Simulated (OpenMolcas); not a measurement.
# A workflow on NiP3H9Br (Ni(PH3)3Br), part 2 of 2

OpenMolcas 26.06. Earlier steps stand in the parts before.

**4. A calculation of the kind “magnetism” at CASSCF(9,5)/ANO-RCC-VDZP (DKH2, RICD fitting, multiplet size 2, 5 states averaged) (run 3)**

File step3.input:

```
&gateway
coord
14
angstrom
Ni      -0.181440      -0.332700      -0.124130
P       -0.295160      -0.507970       2.111220
H        0.228250       0.335500       3.075970
H        0.166630      -1.662440       2.716340
H       -1.545360      -0.578450       2.699640
P        1.890680      -0.477460      -0.972450
H        2.622840      -1.632550      -0.767260
H        2.967710       0.368280      -0.777050
H        2.032490      -0.511480      -2.348410
P       -1.322470       1.418400      -0.935990
H       -2.672930       1.518650      -0.655090
H       -1.497190       1.505270      -2.305390
H       -1.081380       2.770240      -0.775670
Br      -1.312670      -2.213280      -0.941730
basis = ANO-RCC-VDZP
group = NoSym
ricd
amfi
angmom = 0.0 0.0 0.0
&seward
&rasscf
fileorb = $CurrDir/step2.RasOrb
spin = 2
nactel = 9 0 0
inactive = 54
ras2 = 5
ciroot = 5 5 1
orblisting = Few
orbappear = Compact
>>> COPY $Project.JobIph JOB001
&rassi
nrofjobiphs = 1 all
spinorbit
mees
eprg = 1.0
properties = 3
'ANGMOM' 1
'ANGMOM' 2
'ANGMOM' 3
&single_aniso
mltp = 1
2
tint = 0 300 7
```

Command:

```console
$ export MOLCAS_MEM=1860
$ pymolcas step3.input > step3.log
```

The program printed:

```text
--- Start Module: gateway ---

                                              &GATEWAY

                       available to each process: 1.9 GB of memory, 1 thread

++    Symmetry information:
      ---------------------

                    Character Table for C1

                             E
                    a        1  x, y, xy, Rz, z, xz, Ry, yz, Rx, I
--

++    Basis set information:
      ----------------------

      Basis set label: NI.ANO-RCC...5S4P2D1F.

      Electronic valence basis set:
      ------------------
      Associated Effective Charge  28.000000 au
      Associated Actual Charge     28.000000 au
      Nuclear Model: Point charge

      Shell  nPrim  nBasis  Cartesian Spherical Contaminant
         s      21       5        X
         p      15       4        X
         d      10       2                 X
         f       6       1                 X

      Basis set label: P.ANO-RCC...4S3P1D.

      Electronic valence basis set:
      ------------------
      Associated Effective Charge  15.000000 au
      Associated Actual Charge     15.000000 au
      Nuclear Model: Point charge

      Shell  nPrim  nBasis  Cartesian Spherical Contaminant
         s      17       4        X
         p      12       3        X
         d       5       1                 X

      Basis set label: H.ANO-RCC...2S1P.

      Electronic valence basis set:
      ------------------
      Associated Effective Charge   1.000000 au
      Associated Actual Charge      1.000000 au
      Nuclear Model: Point charge

      Shell  nPrim  nBasis  Cartesian Spherical Contaminant
         s       8       2        X
         p       4       1        X

      Basis set label: P.ANO-RCC...4S3P1D.

      Electronic valence basis set:
      ------------------
      Associated Effective Charge  15.000000 au
      Associated Actual Charge     15.000000 au
      Nuclear Model: Point charge

      Shell  nPrim  nBasis  Cartesian Spherical Contaminant
         s      17       4        X
         p      12       3        X
         d       5       1                 X

      Basis set label: H.ANO-RCC...2S1P.

      Electronic valence basis set:
      ------------------
      Associated Effective Charge   1.000000 au
      Associated Actual Charge      1.000000 au
      Nuclear Model: Point charge

      Shell  nPrim  nBasis  Cartesian Spherical Contaminant
         s       8       2        X
         p       4       1        X

      Basis set label: P.ANO-RCC...4S3P1D.

      Electronic valence basis set:
      ------------------
      Associated Effective Charge  15.000000 au
      Associated Actual Charge     15.000000 au
      Nuclear Model: Point charge

      Shell  nPrim  nBasis  Cartesian Spherical Contaminant
         s      17       4        X
         p      12       3        X
         d       5       1                 X

      Basis set label: H.ANO-RCC...2S1P.

      Electronic valence basis set:
      ------------------
      Associated Effective Charge   1.000000 au
      Associated Actual Charge      1.000000 au
      Nuclear Model: Point charge

      Shell  nPrim  nBasis  Cartesian Spherical Contaminant
         s       8       2        X
         p       4       1        X

      Basis set label: BR.ANO-RCC...5S4P2D.

      Electronic valence basis set:
      ------------------
      Associated Effective Charge  35.000000 au
      Associated Actual Charge     35.000000 au
      Nuclear Model: Point charge

      Shell  nPrim  nBasis  Cartesian Spherical Contaminant
         s      20       5        X
         p      17       4        X
         d      11       2                 X
--

++    Molecular structure info:
      -------------------------

                    ************************************************
                    **** Cartesian Coordinates / bohr, angstrom ****
                    ************************************************

     Center  Label                x              y              z                     x              y              z
        1      NI1             -0.342872      -0.628712      -0.234572             -0.181440      -0.332700      -0.124130
        2      P2              -0.557772      -0.959924       3.989628             -0.295160      -0.507970       2.111220
        3      H3               0.431330       0.634003       5.812741              0.228250       0.335500       3.075970
[... 10 lines of this table left out ...]
       14      BR14            -2.480587      -4.182493      -1.779612             -1.312670      -2.213280      -0.941730

                    ***************************************
                    *    InterNuclear Distances / bohr    *
                    ***************************************

               1 NI1           2 P2            3 H3            4 H4            5 H5            6 P6
    1 NI1      0.000000
    2 P2       4.242610        0.000000
    3 H3       6.226060        2.615849        0.000000
    4 H4       5.963166        2.613172        3.838003        0.000000
[... 9 lines of this table left out ...]
   14 BR14     4.425645        6.882317        9.451017        7.528900        7.555689        6.885314

[... 187 lines left out ...]
                                         RASSCF iterations: Energy and convergence statistics
[... 20 lines left out ...]
      printout of CI-coefficients larger than  0.05 for root  1
[... 6 lines left out ...]
      printout of CI-coefficients larger than  0.05 for root  2
[... 6 lines left out ...]
      printout of CI-coefficients larger than  0.05 for root  3
[... 6 lines left out ...]
      printout of CI-coefficients larger than  0.05 for root  4
[... 6 lines left out ...]
      printout of CI-coefficients larger than  0.05 for root  5
[... 7 lines left out ...]
      Natural orbitals and occupation numbers for root  1
[... 8 lines left out ...]
      Natural orbitals and occupation numbers for root  4
[... 9 lines left out ...]
++    Final optimization conditions:
[... 16 lines left out ...]
::    RASSCF root number  1 Total energy:  -5153.32336063
[... 2 lines left out ...]
::    RASSCF root number  4 Total energy:  -5153.30459802
[... 132 lines left out ...]
      Dipole Moment (debye):
[... 262 lines left out ...]
      Von Neumann Entropy (Root   3) =  0.50000
[... 186 lines left out ...]
      Dipole Moment (debye):
[... 264 lines left out ...]
      Natural orbitals for root   1 are written to the RASORB.1 file
[... 2 lines left out ...]
      Natural orbitals for root   4 are written to the RASORB.4 file
[... 2 lines left out ...]
      Spin density orbitals for root   2 are written to the SPDORB.2 file
[... 2 lines left out ...]
      Spin density orbitals for root   5 are written to the SPDORB.5 file
[... 87 lines left out ...]
::    RASSI State    3     Total energy:   -5153.31973158737492
[... 19 lines left out ...]
 Electric-dipole - electric-octupole not included
[... 22 lines left out ...]
::    SO-RASSI State    2     Total energy:   -5153.32446075635471
[... 2 lines left out ...]
::    SO-RASSI State    5     Total energy:   -5153.31849337449148
[... 2 lines left out ...]
::    SO-RASSI State    8     Total energy:   -5153.30562289814134
[... 15 lines left out ...]
 Weights of the five most important spin-orbit-free states for each spin-orbit state.
[... 37 lines left out ...]
  STATE          5
[... 29 lines left out ...]
  STATE          1                2                3                4
[... 26 lines left out ...]
  STATE          5
[... 29 lines left out ...]
  STATE          1                2                3                4
[... 22 lines left out ...]
 Electric-dipole - magnetic-quadrupole not included
[... 47 lines left out ...]
   STATE    3   S =  0.5   E =         0.00362906
[... 66 lines left out ...]
   SO-STATE    1   E =        -0.00110011
[... 9 lines left out ...]
   SO-STATE    4   E =        -0.00067520
[... 16 lines left out ...]
   SO-STATE    7   E =         0.01773775
[... 9 lines left out ...]
   SO-STATE   10   E =         0.02100723
[... 15 lines left out ...]
     restart_check: NO ERROR WAS LOCATED WHILE READING INPUT
[... 20 lines left out ...]
@@@@@@@@@@@@@@@@@@@@@@@@@@@@@@@@@@@@@@@@@@@@@@@@@@@@@@@@@@@@@@@@@@@@@@@@@@@@@@@@@@@@@@@@@@@@@@@
[... 29 lines left out ...]
 ###    WARNING: write_2d_real_array:: all array elements are                ###
[... 8 lines left out ...]
 ###    WARNING: write_2d_real_array:: all array elements are                ###
[... 8 lines left out ...]
 ###    WARNING: write_2d_real_array:: all array elements are                ###
[... 32 lines left out ...]
   W(n,m) = -0.5 * ( (-1)**m * Y(n,+m) - Y(n,-m) ) * I;   (I = imaginary unit)
[... 40 lines left out ...]
ANGULAR MOMENTS ALONG THE MAIN MAGNETIC AXES
--------------|--- H || Xm --|--- H || Ym --|--- H || Zm --|
--------------|--------------|--------------|--------------|
 <1| mu_X |1> | -0.213296380 | -0.000000001 | -0.000000001 |
 <1| mu_Y |1> | -0.000000001 | -0.637997584 | -0.000000001 |
 <1| mu_Z |1> | -0.000000000 | -0.000000000 | -1.909170122 |
--------------|--------------|--------------|--------------|
  <1| L_X |1> | -0.189526099 |  0.164625668 |  0.004475565 |
  <1| L_Y |1> | -0.152771323 |  0.065517012 | -0.012683121 |
  <1| L_Z |1> | -0.005510066 | -0.014450491 |  1.078833828 |
--------------|--------------|--------------|--------------|
  <1| S_X |1> |  0.201177943 | -0.082217490 | -0.002235190 |
  <1| S_Y |1> |  0.076297184 |  0.285908731 |  0.006334216 |
  <1| S_Z |1> |  0.002751842 |  0.007216876 |  0.414687254 |
-----------------------------------------------------------|

%%%%%%%%%%%%%%%%%%%%%%%%%%%%%%%%%%%%%%%%%%%%%%%%%%%%%%%%%%%%%%%%%%%%%%%%%%%%%%%%%%%%%%%%%%%%%%%
                                   CALCULATION OF THE MAGNETIC SUSCEPTIBILITY
%%%%%%%%%%%%%%%%%%%%%%%%%%%%%%%%%%%%%%%%%%%%%%%%%%%%%%%%%%%%%%%%%%%%%%%%%%%%%%%%%%%%%%%%%%%%%%%

     Temperature dependence of the magnetic susceptibility calculated in
       7 points, equally distributed in temperature range 0.0 --- 300.0 K.
     The algorithm employed for XT=f(T) in this section is based on the zero magnetic field limit.

     |     T      | Statistical |    CHI*T    |    CHI*T    |     CHI     |    1/CHI    |
     |            |  Sum (Z)    |    (zJ=0)   |             |             |             |
     |            |             |             |             |             |             |
-----|----------------------------------------------------------------------------------|
Units|   kelvin   |    ---      |  cm3*K/mol  |  cm3*K/mol  |   cm3/mol   |   mol/cm3   |
-----|----------------------------------------------------------------------------------|
     |   0.000100 | 2.00000E+00 |  0.51238612 |  0.51238612 | 5.12386E+03 | 1.95165E-04 |
     |  50.000000 | 2.13665E+00 |  0.73063737 |  0.73063737 | 1.46127E-02 | 6.84334E+01 |
     | 100.000000 | 2.52278E+00 |  0.81533826 |  0.81533826 | 8.15338E-03 | 1.22648E+02 |
     | 150.000000 | 2.81764E+00 |  0.85084554 |  0.85084554 | 5.67230E-03 | 1.76295E+02 |
     | 200.000000 | 3.02269E+00 |  0.87394603 |  0.87394603 | 4.36973E-03 | 2.28847E+02 |
     | 250.000000 | 3.17042E+00 |  0.89267710 |  0.89267710 | 3.57071E-03 | 2.80056E+02 |
     | 300.000000 | 3.28252E+00 |  0.90914850 |  0.90914850 | 3.03050E-03 | 3.29979E+02 |
-----|----------------------------------------------------------------------------------|

--------------------------------------------------------------------------------------------------------------|
                               VAN VLECK SUSCEPTIBILITY TENSOR FOR zJ = 0,  in cm3*K/mol                      |
--------------------------------------------------------------------------------------------------------------|
     T(K)   |   |          Susceptibility Tensor      |    Main Values  |               Main Axes             |
------------|---|------- x --------- y --------- z ---|-----------------|------ x --------- y --------- z ----|
            | x |    0.400567    0.097332   -0.499780 |  X:    0.017068 |  0.32722993 -0.94252811  0.06753761 |
   0.000100 | y |    0.097332    0.043950   -0.096444 |  Y:    0.152701 |  0.82274341  0.31933745  0.47023066 |
            | z |   -0.499780   -0.096444    1.092642 |  Z:    1.367389 | -0.46477291 -0.09830743  0.87995556 |
------------|---|------- x --------- y --------- z ---|-----------------|------ x --------- y --------- z ----|
            | x |    0.685862   -0.082741   -0.408220 |  X:    0.212019 | -0.42101246 -0.85008596 -0.31638959 |
  50.000000 | y |   -0.082741    0.313567   -0.162740 |  Y:    0.550768 |  0.77497527 -0.51837028  0.36153228 |
            | z |   -0.408220   -0.162740    1.192484 |  Z:    1.429125 | -0.47134048 -0.09298452  0.87703594 |
------------|---|------- x --------- y --------- z ---|-----------------|------ x --------- y --------- z ----|
            | x |    0.814252   -0.155185   -0.294752 |  X:    0.323365 |  0.46091145  0.82181465  0.33493480 |
 100.000000 | y |   -0.155185    0.480535   -0.172089 |  Y:    0.793921 |  0.75008537 -0.56245814  0.34786891 |
            | z |   -0.294752   -0.172089    1.151228 |  Z:    1.328730 | -0.47427057 -0.09089292  0.87567454 |
------------|---|------- x --------- y --------- z ---|-----------------|------ x --------- y --------- z ----|
            | x |    0.869577   -0.180238   -0.233954 |  X:    0.387247 | -0.46915113 -0.81546503 -0.33898968 |
 150.000000 | y |   -0.180238    0.561812   -0.170485 |  Y:    0.899424 |  0.74411616 -0.57174487  0.34554152 |
            | z |   -0.233954   -0.170485    1.121147 |  Z:    1.265865 |  0.47559264  0.09013650 -0.87503546 |
------------|---|------- x --------- y --------- z ---|-----------------|------ x --------- y --------- z ----|
            | x |    0.903138   -0.191669   -0.199737 |  X:    0.429118 |  0.47226581  0.81296545  0.34066432 |
 200.000000 | y |   -0.191669    0.610996   -0.168324 |  Y:    0.958956 |  0.74166398 -0.57534547  0.34483637 |
            | z |   -0.199737   -0.168324    1.107705 |  Z:    1.233764 | -0.47633973 -0.08980403  0.87466319 |
------------|---|------- x --------- y --------- z ---|-----------------|------ x --------- y --------- z ----|
            | x |    0.928194   -0.197979   -0.178320 |  X:    0.460493 |  0.47382103  0.81167142  0.34158914 |
 250.000000 | y |   -0.197979    0.646171   -0.166581 |  Y:    0.999555 |  0.74036104 -0.57719419  0.34454665 |
            | z |   -0.178320   -0.166581    1.103666 |  Z:    1.217983 | -0.47682193 -0.08964585  0.87441664 |
------------|---|------- x --------- y --------- z ---|-----------------|------ x --------- y --------- z ----|
            | x |    0.948848   -0.201849   -0.163742 |  X:    0.486049 |  0.47473560  0.81088250  0.34219246 |
 300.000000 | y |   -0.201849    0.673934   -0.165192 |  Y:    1.030436 |  0.73955640 -0.57831334  0.34439804 |
            | z |   -0.163742   -0.165192    1.104664 |  Z:    1.210960 | -0.47716081 -0.08957261  0.87423927 |
--------------------------------------------------------------------------------------------------------------|

     ON USER REQUEST, THE MAGNETIZATION VECTOR AND THE MEAN MAGNETIZATION WAS NOT CALCULATED
--- Stop Module: single_aniso /rc=_RC_ALL_IS_WELL_ ---

.##################.
.# Happy landing! #.
.##################.

    Timing: Wall=35.09 User=33.27 System=1.76
```

Run time: 35 s. Hardware: 1 thread of Arm Neoverse V2, shared host; peak memory 0.27 GiB.

The roots found:

| excited state | energy (eV) | strength | label |
| --- | --- | --- | --- |
| 1 | 0.010 | 0.0000 | doublet |
| 2 | 0.099 | 0.0000 | doublet |
| 3 | 0.511 | 0.0000 | doublet |
| 4 | 0.519 | 0.0000 | doublet |

Runs 4 to 7 aren't shown in full; the table further down has their settings and results.

**5. The energy at SC-NEVPT2(9,5)/ANO-RCC-VDZP (DKH2, RICD fitting, pt2 variant SC-NEVPT2) (run 8)**

File step8.inp:

```
* BrH9NiP3 NEVPT2

&GATEWAY
  Coord
  14
  angstrom
  Ni      -0.181440      -0.332700      -0.124130
  P       -0.295160      -0.507970       2.111220
  H        0.228250       0.335500       3.075970
  H        0.166630      -1.662440       2.716340
  H       -1.545360      -0.578450       2.699640
  P        1.890680      -0.477460      -0.972450
  H        2.622840      -1.632550      -0.767260
  H        2.967710       0.368280      -0.777050
  H        2.032490      -0.511480      -2.348410
  P       -1.322470       1.418400      -0.935990
  H       -2.672930       1.518650      -0.655090
  H       -1.497190       1.505270      -2.305390
  H       -1.081380       2.770240      -0.775670
  Br      -1.312670      -2.213280      -0.941730
  Basis=ANO-RCC-VDZP
  Group=NoSym
  RICD

&SEWARD

&RASSCF
  FileOrb=$CurrDir/step2.RasOrb
  Spin=2
  Nactel=9 0 0
  Inactive=54
  Ras2=5
  OrbListing=Few
  OrbAppear=Compact

&CASPT2
  SC-NEVPT2
```

Command:

```console
$ export MOLCAS_MEM=1860
$ pymolcas step8.inp > step8.log
```

The program printed, shortened:

```text
--- Start Module: gateway ---
[...]
--- Stop Module: gateway /rc=_RC_ALL_IS_WELL_ ---
[...]
      Basis functions          160
[...]
--- Start Module: rasscf ---
[...]
      Number of active orbitals                  5
[...]
      Spin quantum number                      0.5
[...]
      Active orbitals                            5
[...]
      Number of CSFs                             5
[...]
      Number of root(s) required                 1
[...]
 ###    WARNING: Problems in orbital optimization.                           ###
 ###############################################################################
  Warning: In symmetry  1, orbital p=  58 has diagonal density matrix element D(p,p) close to two. (2 - D(p,p))=  3.958496E-10
[...]
 ###    WARNING: Problems in orbital optimization.                           ###
 ###############################################################################
  Warning: In symmetry  1, orbital p=  57 has diagonal density matrix element D(p,p) close to two. (2 - D(p,p))=  1.489730E-07
[...]
      Convergence after 49 iterations
[...]
      printout of CI-coefficients larger than  0.05 for root  1
      energy=   -5153.326796
      conf/sym  11111     Coeff  Weight
             1  2222u   1.00000 1.00000
      Natural orbitals and occupation numbers for root  1
      sym 1:   2.000000   2.000000   2.000000   2.000000   1.000000
      ************************************************************************************************************************
      *                                                    Final results                                                     *
[...]
::    RASSCF root number  1 Total energy:  -5153.32679650
[...]
      Total electronic charge=  117.000000
      Total            charge=   -0.000000
[...]
      Dipole Moment (debye):
      Origin of the operator (angstrom)=   -0.4372   -0.7469   -0.3113
                   X=  3.4737E+00               Y=  6.0716E+00               Z=  2.4631E+00           Total=  7.4161E+00
      Quadrupole Moment (debye*angstrom):
[...]
--- Stop Module: rasscf /rc=_RC_ALL_IS_WELL_ ---
[...]
--- Start Module: caspt2 ---
[...]
      E2 (Variational):          -0.9137365017
[...]
      E2 (Variational):          -0.9136287867
      Total energy:           -5154.2404252748
[...]
      Reference weight:           0.75203
[...]
::    SC-NEVPT2 Root  1     Total energy:  -5154.24042527
[...]
--- Stop Module: caspt2 /rc=_RC_ALL_IS_WELL_ ---
[...]
```

Wall time 1.8 min (1 thread of Arm Neoverse V2, shared host); peak memory 0.29 GiB.

**6. All runs side by side**

| run | level | integral approximation | task | energy (Eh) | dipole moment (D) of the reference | wall time |
| --- | --- | --- | --- | --- | --- | --- |
| 1 | ROHF/ANO-RCC-MB (DKH2) | none | energy | -5152.914516 | 8.02 | 28 s |
| 2 | CASSCF(9,5)/ANO-RCC-VDZP (DKH2, RICD fitting, 5 states averaged) | RICD | excited | -5153.323361 | 7.42 | 71 s |
| 3 | CASSCF(9,5)/ANO-RCC-VDZP (DKH2, RICD fitting, multiplet size 2, 5 states averaged) | RICD | magnetism | -5153.323361 | – | 35 s |
| 4 | CASPT2(9,5)/ANO-RCC-VDZP (DKH2, RICD fitting, ipea shift 0.25 Eh, multiplet size 2, pt2 variant XMS, 5 states averaged) | RICD | magnetism | -5154.316895 | – | 68 s |
| 5 | SC-NEVPT2(9,5)/ANO-RCC-VDZP (DKH2, RICD fitting, pt2 variant QD-SC-NEVPT2, 5 states averaged) | RICD | excited | -5154.241950 | 7.42 | 59 s |
| 6 | MC-PDFT[tPBE](9,5)/ANO-RCC-VDZP (DKH2, RICD fitting, 5 states averaged) | RICD | excited | -5157.634895 | 7.42 | 59 s |
| 7 | CASPT2(9,5)/ANO-RCC-VDZP (DKH2, RICD fitting, ipea shift 0.25 Eh, pt2 variant SS) | RICD | energy | -5154.302635 | 7.42 | 1.8 min |
| 8 | SC-NEVPT2(9,5)/ANO-RCC-VDZP (DKH2, RICD fitting, pt2 variant SC-NEVPT2) | RICD | energy | -5154.240425 | 7.42 | 1.8 min |

**7. Results**

The summary covers parts 1 to 2.

| quantity | value |
| --- | --- |
| run 8, SC-NEVPT2(9,5)/ANO-RCC-VDZP: total energy | -5154.24043 Eh |
| run 8, SC-NEVPT2(9,5)/ANO-RCC-VDZP: dipole moment (CASSCF density) | 7.42 D |

In words: In run 1 the basis is minimal, so the values are rough. All runs together took 9 min, the longest 1.8 min.
